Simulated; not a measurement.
This script for a single point in a Gaussian basis of CH5B2N, SMILES BC=NB with the program through its Python package holds a mistake.

Script `energy_ch5b2n.py`:
```python
import sys

import dft as az

geometry_ang = [
    ("B", [0.7692, 1.4144, -1.0187]),
    ("C", [0.1519, 0.1031, -0.4953]),
    ("N", [-0.23, 0.0066, 0.7235]),
    ("B", [-0.6767, -1.2662, 1.3115]),
    ("H", [1.0478, 1.548, -2.1797]),
    ("H", [0.8255, 2.4062, -0.3116]),
    ("H", [0.0971, -0.7319, -1.1764]),
    ("H", [-0.839, -2.2228, 0.6338]),
    ("H", [-1.0573, -1.3035, 2.4959]),
]
mol = az.Crystal.molecule()
for symbol, xyz in geometry_ang:
    mol = mol.atom(symbol, xyz)

setup = (
    mol.calculation()
    .basis(gaussian="def2-SVPD")
    .correlation("MP2")
    .charge(0.5)
)
print(setup.to_yaml())
try:
    r = setup.run(threads=1).report
except az.DftError as error:
    sys.exit(f"{type(error).__name__}: {error}")

print(f"E = {r['free_energy_ev']:.6f} eV = {r['free_energy_ev'] / 27.211386246:.7f} Ha")
print("converged:", r["converged"], " doubts:", r["published_state_doubts"] or "none")

print("correlation energy", round(r["free_energy_ev"] - r["reference_energy_ev"], 5), "eV")
cluster = r["correlation"].get("coupled_cluster")
if cluster:
    print("cycles", cluster["cycles"], " T1 diagnostic", round(cluster["t1_diagnostic"], 4), " largest double", round(cluster["largest_double"], 4))
```

`python energy_ch5b2n.py` gives:
```text
crystal:
  periodic: [false, false, false]
  atoms:
    - { symbol: B, position_ang: [0.7692, 1.4144, -1.0187] }
    - { symbol: C, position_ang: [0.1519, 0.1031, -0.4953] }
    - { symbol: "N", position_ang: [-0.23, 0.0066, 0.7235] }
    - { symbol: B, position_ang: [-0.6767, -1.2662, 1.3115] }
    - { symbol: H, position_ang: [1.0478, 1.548, -2.1797] }
    - { symbol: H, position_ang: [0.8255, 2.4062, -0.3116] }
    - { symbol: H, position_ang: [0.0971, -0.7319, -1.1764] }
    - { symbol: H, position_ang: [-0.839, -2.2228, 0.6338] }
    - { symbol: H, position_ang: [-1.0573, -1.3035, 2.4959] }
basis:
  gaussian:
    orbitals: def2-SVPD
total_charge: 0.5
correlation:
  method: mp2

RefusalError: invalid value for `total_charge`: a molecule in open space takes a whole number
```

What is wrong, and how is it mended?

The fault: a molecule's charge must be whole. Mended:

```diff
--- before
+++ after
@@ -23,3 +23,2 @@
     .correlation("MP2")
-    .charge(0.5)
 )
```

The mended script runs so:

```console
$ python energy_ch5b2n.py
crystal:
  periodic: [false, false, false]
  atoms:
    - { symbol: B, position_ang: [0.7692, 1.4144, -1.0187] }
    - { symbol: C, position_ang: [0.1519, 0.1031, -0.4953] }
    - { symbol: "N", position_ang: [-0.23, 0.0066, 0.7235] }
    - { symbol: B, position_ang: [-0.6767, -1.2662, 1.3115] }
    - { symbol: H, position_ang: [1.0478, 1.548, -2.1797] }
    - { symbol: H, position_ang: [0.8255, 2.4062, -0.3116] }
    - { symbol: H, position_ang: [0.0971, -0.7319, -1.1764] }
    - { symbol: H, position_ang: [-0.839, -2.2228, 0.6338] }
    - { symbol: H, position_ang: [-1.0573, -1.3035, 2.4959] }
basis:
  gaussian:
    orbitals: def2-SVPD
correlation:
  method: mp2

E = -3942.887067 eV = -144.8984271 Ha
converged: True  doubts: none
correlation energy -12.68978 eV
```

Caveats:
- Total energies depend on the basis set; only differences at equal settings carry meaning.
- The geometry is a force-field or estimated start, not a minimum of this method, and the basis set is short of its limit.
- Inner cores stay frozen, so this is valence correlation.
- Run time: 2.7 s on 1 thread of Arm Neoverse V1, with other jobs on the host, peak memory 0.27 GiB.

(Lines on the test bed's own set-up are left out of the output.)
